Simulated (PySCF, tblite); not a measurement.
**C₄H₉BrSi: geometry, infrared bands and NMR shifts**

Aim: predict the infrared bands and NMR shifts of C₄H₉BrSi (`C=CCC[SiH2]Br`).

Programs: tblite 0.8.0 and PySCF 2.14.0, with density-fitted response routines of our own. Each step states its level of theory. These are calculated values for one molecule in the gas phase, unless marked as measured. Atoms count from 0, in the outputs and in this text.

### Step 1. Starting geometry

15 atoms, charge 0, multiplicity 1; geometry from: force field or distance geometry start.

Bonds of the start (Å): C0–C1 1.34, C1–C2 1.49, C2–C3 1.54, C3–Si4 1.86, Si4–Br5 2.21, C0–H6 1.09, C0–H7 1.09, C1–H8 1.10, C2–H9 1.10, C2–H10 1.10, C3–H11 1.11, C3–H12 1.09, Si4–H13 1.49, Si4–H14 1.47.

### Step 2. Relaxing the molecule with GFN2-xTB

What the job is given:

```
{"job": {"kind": "relax", "xc": "GFN2-xTB", "basis": "xTB"}, "charge": 0, "multiplicity": 1}
C      2.749600     0.204700    -0.226600
C      1.712800    -0.265300     0.483800
C      0.364400    -0.560800    -0.066600
C     -0.710800     0.333500     0.577700
Si    -2.448000     0.047300    -0.034900
Br    -3.830500     1.407300     1.032600
H      2.645400     0.429600    -1.288400
H      3.712300     0.396200     0.241100
H      1.874600    -0.479900     1.552600
H      0.347900    -0.410300    -1.153300
H      0.126600    -1.619300     0.099900
H     -0.706800     0.155200     1.672300
H     -0.455500     1.382300     0.442800
H     -2.518700     0.334000    -1.500200
H     -2.867700    -1.346500     0.202800
```

Launch:

```sh
OMP_NUM_THREADS=1 python probes_run.py task.json out
```

One launch serves the whole session: the jobs run in the order shown.

The program printed:

```text
step      E/eV     max force
  0    -516.38581    1.460
  1    -516.43675    0.911
  2    -516.45502    0.411
  3    -516.46257    0.239
  4    -516.46993    0.213
  5    -516.47544    0.212
  6    -516.47965    0.163
  7    -516.48135    0.088
  8    -516.48217    0.067
  9    -516.48254    0.048
 10    -516.48272    0.032
 11    -516.48285    0.026
 12    -516.48298    0.032
 13    -516.48309    0.031
 14    -516.48317    0.031
 15    -516.48323    0.027
 16    -516.48328    0.018
 17    -516.48332    0.019
 18    -516.48335    0.016
 19    -516.48338    0.016
 20    -516.48340    0.012
 21    -516.48341    0.008
```

The steps of the relaxation:

```tsv
step	energy from step 0 (eV)	largest force (eV/Å)
0	0.0000	1.4598
1	-0.0509	0.9108
2	-0.0692	0.4111
3	-0.0768	0.2387
4	-0.0841	0.2131
5	-0.0896	0.2125
6	-0.0938	0.1627
7	-0.0955	0.0884
8	-0.0964	0.0674
9	-0.0967	0.0482
10	-0.0969	0.0316
11	-0.0970	0.0263
12	-0.0972	0.0321
13	-0.0973	0.0314
14	-0.0974	0.0311
15	-0.0974	0.0266
16	-0.0975	0.0185
17	-0.0975	0.0188
18	-0.0975	0.0163
19	-0.0976	0.0156
20	-0.0976	0.0120
21	-0.0976	0.0081
```

Close pairs (by a distance rule), those that changed most:

```tsv
bond	before (Å)	after (Å)	change (Å)
Si4–H13	1.495	1.456	-0.038
C3–Si4	1.864	1.892	+0.027
C0–C1	1.342	1.319	-0.023
C1–H8	1.102	1.083	-0.019
Si4–H14	1.475	1.457	-0.018
C3–H11	1.109	1.094	-0.015
C0–H6	1.090	1.078	-0.012
C0–H7	1.087	1.076	-0.011
```

The final coordinates are the input of the step that follows.

### Step 3. Infrared spectrum with GFN2-xTB

What the job is given:

```
{"job": {"kind": "ir", "xc": "GFN2-xTB", "basis": "xTB"}, "charge": 0, "multiplicity": 1}
C      2.733045     0.206475    -0.219054
C      1.726109    -0.274959     0.484129
C      0.364475    -0.556621    -0.067913
C     -0.689034     0.331709     0.599928
Si    -2.426880     0.011611    -0.074809
Br    -3.819595     1.372785     0.997988
H      2.639717     0.416353    -1.272420
H      3.694550     0.405865     0.221949
H      1.843480    -0.474205     1.541988
H      0.362771    -0.388164    -1.147368
H      0.114378    -1.607235     0.110357
H     -0.667648     0.162531     1.680566
H     -0.414263     1.379743     0.449647
H     -2.559777     0.355719    -1.483807
H     -2.905740    -1.333617     0.214459
```

The program printed:

```text
mode    cm-1     km/mol
  1      38.1      3.08
  2      71.6      3.03
  3      73.8      2.24
  4     101.5      4.60
  5     192.5      1.29
  6     291.4      4.50
  7     419.2      7.66
  8     441.4     15.41
  9     456.1     46.74
 10     586.0     12.75
 11     624.0      7.75
 12     722.4    498.46
 13     734.0     47.35
 14     774.1    200.57
 15     795.5    103.14
 16     896.2      8.03
 17     911.6     10.39
 18     951.8     14.56
 19    1023.1     16.02
 20    1058.4     30.35
 21    1070.4      3.95
 22    1179.3     13.14
 23    1228.3     16.00
 24    1263.4      0.36
 25    1290.9     10.18
 26    1337.4      4.39
 27    1417.5      1.61
 28    1473.0      1.87
 29    1483.4      0.02
 30    1721.3     13.10
 31    2315.8    313.03
 32    2331.8    139.70
 33    2937.3      5.98
 34    2947.1     58.63
 35    2961.8     39.30
 36    2974.8     33.69
 37    3052.2     38.13
 38    3097.9     25.85
 39    3127.2     51.55
```

The strongest bands and the atoms that carry them (share of the mass-weighted mode):

```tsv
cm⁻¹	km/mol	atoms
722	498.5	H14 46 %, H13 44 %
734	47.4	H12 27 %, H11 26 %, C3 16 %, H10 11 %
774	200.6	H13 46 %, H14 46 %
796	103.1	C3 43 %, Si4 25 %
2316	313.0	H14 60 %, H13 36 %
2332	139.7	H13 61 %, H14 37 %
2947	58.6	H11 39 %, H10 37 %, H12 17 %
3127	51.5	H7 72 %, H6 18 %
```

### Step 4. Shielding tensors: PBE0/pcSseg-1

Settings changed since step 3:

```diff
@@ -1,2 +1,2 @@
-{"job": {"kind": "ir", "xc": "GFN2-xTB", "basis": "xTB"}, "charge": 0, "multiplicity": 1}
+{"job": {"kind": "nmr", "xc": "PBE0", "basis": "pcSseg-1"}, "charge": 0, "multiplicity": 1}
 C      2.733045     0.206475    -0.219054
```

Level: GIAO PBE0/pcSseg-1 NMR shielding, non-relativistic, gas phase.

The program printed:

```text
coarse grid: 56712 points
cycle   1  E = -3020.5453129066  dE = -7.589e-01  |g| = 7.624e-01  |ddm| = 3.467e+00
cycle   2  E = -3020.5474314186  dE = -2.119e-03  |g| = 4.871e-01  |ddm| = 7.263e-01
cycle   3  E = -3020.5879810815  dE = -4.055e-02  |g| = 1.349e-01  |ddm| = 4.914e-01
cycle   4  E = -3020.5926242406  dE = -4.643e-03  |g| = 2.880e-02  |ddm| = 1.393e-01
cycle   5  E = -3020.5927661016  dE = -1.419e-04  |g| = 1.119e-02  |ddm| = 3.060e-02
cycle   6  E = -3020.5927980773  dE = -3.198e-05  |g| = 2.089e-03  |ddm| = 9.790e-03
cycle   7  E = -3020.5927989208  dE = -8.435e-07  |g| = 7.998e-04  |ddm| = 2.227e-03
final grid: 118184 points
cycle   8  E = -3020.5927970942  dE =  1.074e-07  |g| = 1.106e-03  |ddm| = 2.168e-03
cycle   9  E = -3020.5927966872  dE =  4.070e-07  |g| = 1.685e-03  |ddm| = 2.101e-03
cycle  10  E = -3020.5927973962  dE = -7.090e-07  |g| = 1.644e-04  |ddm| = 1.284e-03
cycle  11  E = -3020.5927974033  dE = -7.108e-09  |g| = 1.237e-05  |ddm| = 1.442e-04
cycle  12  E = -3020.5927974034  dE = -3.365e-11  |g| = 4.623e-06  |ddm| = 1.910e-05
converged SCF energy = -3020.5927974034

GIAO shielding tensors (ppm)
atom      isotropic    diamagn.    paramagn.     s11        s22        s33       span
  0 C       65.984     253.370    -187.387    -44.482     85.229    157.205    201.687
  1 C       37.563     255.920    -218.357    -86.486     47.033    152.141    238.628
  2 C      153.770     249.148     -95.378    142.902    148.724    169.683     26.781
  3 C      163.517     254.025     -90.508    144.101    156.406    190.042     45.941
  4 Si     361.999     876.846    -514.847    315.096    365.522    405.378     90.281
  5 Br    2781.163    3123.771    -342.608   2647.565   2795.037   2900.888    253.323
  6 H       26.304      31.594      -5.290     22.841     25.549     30.523      7.682
  7 H       26.445      28.349      -1.904     23.594     25.306     30.434      6.840
  8 H       25.539      31.167      -5.628     22.812     24.883     28.923      6.111
  9 H       29.838      33.505      -3.667     25.337     29.883     34.295      8.958
 10 H       29.569      31.825      -2.256     24.952     29.408     34.346      9.394
 11 H       30.332      31.918      -1.586     25.383     31.344     34.269      8.886
 12 H       30.538      32.422      -1.884     25.726     31.660     34.229      8.503
 13 H       26.502      27.986      -1.484     21.614     25.750     32.142     10.528
 14 H       26.511      27.723      -1.212     21.754     25.737     32.040     10.285
```

Run time: 25 s. Hardware: 1 thread of Arm Neoverse V2, shared host; peak memory 0.76 GiB.

The references, computed at this level on geometries of the same kind, shield at (ppm): ¹H TMS 31.72, ¹³C TMS 186.9, ²⁹Si TMS 349.2, ⁷⁹Br HBr 2622. Their shielding less the atom's gives the shift. The references are single molecules in the gas phase. Atoms listed in one row are averaged.

```tsv
atoms	environment	σ (ppm)	δ (ppm)	δ scaled to CDCl3
C1	alkene CH	37.6	149.4	143.9
C0	terminal =CH2 carbon	66.0	120.9	116.1
C2	allylic sp3 CH2	153.8	33.2	30.4
C3	sp3 CH2 bonded to Si	163.5	23.4	20.9
H8	hydrogen on an alkene CH	25.54	6.18	5.93
H6	hydrogen on a terminal =CH2 carbon	26.30	5.41	5.21
H7	hydrogen on a terminal =CH2 carbon	26.44	5.27	5.08
H13, H14	hydrogen on a silicon bonded to C, Br	26.51	5.21	–
H9, H10	hydrogen on an allylic sp3 CH2	29.70	2.01	2.00
H11, H12	hydrogen on an sp3 CH2 bonded to Si	30.44	1.28	1.31
Si4	silicon bonded to C, Br, 2 H	362.0	-12.8	–
Br5	bromine bonded to Si	2781	-159	–
```

The scaled column applies a straight-line fit of computed shieldings to shifts measured in CDCl3, with any fitted terms for Cl, Br or S neighbours (root-mean-square error 0.16 ppm for H, 1.9 ppm for C).

Charges from the same density, by scheme (e):

```tsv
atoms	Mulliken	IAO	Hirshfeld	ESP fit
C0	-0.15	-0.32	-0.11	-0.44
C1	-0.23	-0.13	-0.03	-0.28
C2	-0.21	-0.25	-0.07	0.24
C3	-0.54	-0.54	-0.16	-0.11
Si4	0.74	0.74	0.34	0.06
Br5	-0.39	-0.28	-0.13	-0.16
```

Mayer bond orders: C0–C1 2.00, C1–C2 1.04, C2–C3 1.01, C3–Si4 0.93, Si4–Br5 0.92.

### Step 5. Outcome

| quantity | value |
| --- | --- |
| strongest single infrared mode (GFN2-xTB) | 722 cm⁻¹, 498 km/mol |
| zero-point energy (GFN2-xTB) | 72.0 kcal/mol |
| ¹³C shifts against TMS (PBE0/pcSseg-1) | 149.4, 120.9, 33.2, 23.4 ppm |
| ¹H shifts against TMS (PBE0/pcSseg-1, means over atoms taken as alike) | 6.18, 5.41, 5.27, 5.21, 2.01, 1.28 ppm |
| ²⁹Si shifts against TMS (PBE0/pcSseg-1) | -12.8 ppm |
| ⁷⁹Br shifts against HBr (PBE0/pcSseg-1) | -159 ppm |

What this shows: The optimisation took 21 steps and gained 0.098 eV; among the close pairs (by a distance rule), Si4–H13 changed most, from 1.495 to 1.456 Å. All 39 modes are real, so the xTB geometry is a minimum. The strongest single mode, at 722 cm⁻¹, moves mainly H14 and H13. Unscaled tight-binding wavenumbers are off by several per cent, some by more. Its intensities can rank the bands wrongly. C1 (alkene CH) lies farthest downfield among carbon, at 149.4 ppm; an sp2 carbon of a C=C bond. H8 (hydrogen on an alkene CH) lies farthest downfield among hydrogen, at 6.18 ppm; olefinic region. At PBE0/pcSseg-1: Shielding is most anisotropic at Br5 (span 253 ppm, paramagnetic term -343 ppm). Spin-orbit coupling is left out, which matters for shieldings and couplings at and beside the heavy atoms.
